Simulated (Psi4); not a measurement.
# Two attempts at ZnH2O2 (Zn(OH)2)

Wanted: the energy of ZnH2O2 (Zn(OH)2), CEPA(3)/6-31G** (DKH2, Cholesky decomposition, Cartesian functions).

The results are computed with Psi4 1.11.

**1. The molecule**

The species is ZnH2O2 (5 atoms), meant as a singlet with charge 0. As SMILES, `[OH][Zn][OH]`. The shape comes from GFN2-xTB, which is rough for such elements, and wasn't checked as a minimum.

Bond lengths: Zn1–O2 1.707 Å, Zn1–O4 1.706 Å, O2–H3 0.955 Å, O4–H5 0.955 Å. Angles: O2–Zn1–O4 144.5°, Zn1–O2–H3 123.5°, Zn1–O4–H5 123.7°.

**2. First attempt**

The input, run_ase.py:

```python
import numpy as np
from ase.calculators.psi4 import Psi4
from ase import Atoms

a = Atoms(['Zn', 'O', 'H', 'O', 'H'], positions=[
    [0.151180, 0.093360, -0.007670],
    [-0.469700, 0.242230, 1.575290],
    [-0.047260, 0.755810, 2.260590],
    [-0.110550, -0.605090, -1.542060],
    [0.476330, -0.486310, -2.286150],
])
calc = Psi4(atoms=a, method='cepa(3)', basis='6-31G**', memory='1600MB', num_threads=1, charge=0, multiplicity=2, label='calc')
calc.psi4.set_options({'scf_type': 'cd', 'freeze_core': True, 'relativistic': 'dkh', 'dkh_order': 2})
a.calc = calc

print(f'energy: {a.get_potential_energy():.6f} eV')
```

Launch:

```console
$ python run_ase.py
```

stdout:

```text
qcelemental.exceptions.ValidationError: Inconsistent or unspecified chg/mult: sys chg: None, frag chg: [0.0], sys mult: None, frag mult: [2]
```

Wall time 1.1 s (1 thread of Intel Xeon 6975P-C (Granite Rapids), shared host); peak memory 0.17 GiB.

**3. Reading the log**

The program refused the input.

The telling line is `qcelemental.exceptions.ValidationError: Inconsistent or unspecified chg/mult: sys chg: None, frag chg: [0.0], sys mult: None, frag mult: [2]`. What is wrong: the spin state typed doesn't suit the molecule. To mend it: multiplicity 1 in place of 2.

**4. Second attempt**

Edit run_ase.py of step 2 so:

```diff
@@ -11,3 +11,3 @@
 ])
-calc = Psi4(atoms=a, method='cepa(3)', basis='6-31G**', memory='1600MB', num_threads=1, charge=0, multiplicity=2, label='calc')
+calc = Psi4(atoms=a, method='cepa(3)', basis='6-31G**', memory='1600MB', num_threads=1, charge=0, multiplicity=1, label='h2o2zn')
 calc.psi4.set_options({'scf_type': 'cd', 'freeze_core': True, 'relativistic': 'dkh', 'dkh_order': 2})
```

Launch:

```console
$ python run_ase.py
```

h2o2zn.dat:

```text
[...]
  Running in c1 symmetry.
[...]
  Nuclear repulsion =  183.723740984777663
[...]
  Multiplicity = 1
[...]
  Nalpha       = 24
  Nbeta        = 24
[...]
    Number of basis functions: 79
[...]
   @RHF iter   1: -1939.39377801640012   -2.58254e+00   3.67819e-02 DIIS/ADIIS
[...]
   @RHF iter  14: -1941.16878110092239   -4.54747e-12   5.31666e-09 DIIS
[...]
    Orbital Energies [Eh]
    ---------------------
    Doubly Occupied:
       1A   -356.722868     2A    -45.299796     3A    -39.339650
       4A    -39.339429     5A    -39.334936     6A    -20.533932
       7A    -20.533912     8A     -5.786492     9A     -3.905623
      10A     -3.904571    11A     -3.903159    12A     -1.273350
      13A     -1.261726    14A     -0.789584    15A     -0.777050
      16A     -0.772049    17A     -0.771235    18A     -0.766237
      19A     -0.617935    20A     -0.576736    21A     -0.467386
      22A     -0.465720    23A     -0.461844    24A     -0.437647
[...]
  @RHF Final Energy: -1941.16878110092239
   => Energetics <=
    Nuclear Repulsion Energy =            183.7237409847776632
    One-Electron Energy =               -3073.6993088411118151
    Two-Electron Energy =                 948.8067867554118493
    Total Energy =                      -1941.1687811009223879
[...]
 Multipole Moments:
 ------------------------------------------------------------------------------------
     Multipole            Electronic (a.u.)      Nuclear  (a.u.)        Total (a.u.)
 ------------------------------------------------------------------------------------
 L = 1.  Multiply by 2.5417464519 to convert [e a0] to [Debye]
 Dipole X            :          1.6799408           -0.1465699            1.5333709
 Dipole Y            :          1.0448035           -0.0875545            0.9572491
 Dipole Z            :         -0.0919882            0.0049605           -0.0870277
 Magnitude           :                                                    1.8097309
[...]
      * SCS-MP2 total energy:                -1941.796342348044
[...]
      * MP2 total energy:                    -1941.840381259872
[...]
```

Standard output:

```text
energy: -52839.419831 eV
```

It took 6.3 s on 1 thread of Intel Xeon 6975P-C (Granite Rapids), shared host; peak memory 0.48 GiB.

**5. What came out**

At CEPA(3)/6-31G** (DKH2, Cholesky decomposition, Cartesian functions):

```
                                    quantity           value
                                total energy  -1941.81288 Eh
         HOMO energy (Hartree–Fock orbitals)       -11.91 eV
         LUMO energy (Hartree–Fock orbitals)         1.21 eV
       HOMO–LUMO gap (Hartree–Fock orbitals)        13.12 eV
correlation energy (11 core orbitals frozen)      -644.1 mEh
```
